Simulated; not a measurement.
# NaB: the cost of one run

Method: DFT PBE, scalar-relativistic, plane waves, PAW.

### Step 1. Starting point

The structure is cubic, space group Fm-3m (No. 225). The conventional cell has a = 5.368 Å, b = 5.368 Å, c = 5.368 Å, α = 90.00°, β = 90.00°, γ = 90.00°. Na (site symmetry m-3m) is surrounded by 6 B at 2.68 Å. B (site symmetry m-3m) is surrounded by 6 Na at 2.68 Å.

As a file:

```
Na B
1.0
     0.00000    2.68387    2.68387
     2.68387    0.00000    2.68387
     2.68387    2.68387    0.00000
Na B
1 1
Direct
  0.00000 0.00000 0.00000
  0.50000 0.50000 0.50000
```

The structure comes from the Materials Project (structure only).

### Step 2. A distortion that keeps the symmetry

The change: strain xx, yy, zz, yz, xz, xy = -1.4, -1.4, -1.4, +0.0, +0.0, +0.0 %.

The input, input.yaml:

```yaml
crystal:
  lattice:
    - [0.0, 2.6475294137, 2.6475294137]
    - [2.6475294137, 0.0, 2.6475294137]
    - [2.6475294137, 2.6475294137, 0.0]
  atoms:
    - { symbol: Na, position: [0.0, 0.0, 0.0] }
    - { symbol: B, position: [0.5, 0.5, 0.5] }
basis:
  ecutwfc: 420
kpoints:
  mp_grid: { grid: [14, 14, 14] }
hamiltonian:
  xc: pbe
scf:
  occupations: { method: gaussian, width: 0.1 }
output:
  forces: true
  stress: true
  eigenvalues: true
  populations: true
```

Q: Estimate wall time and peak memory on 1 thread of an x86-64 CPU, shared host.

About 1.6 s, with a peak of 0.38 GiB.
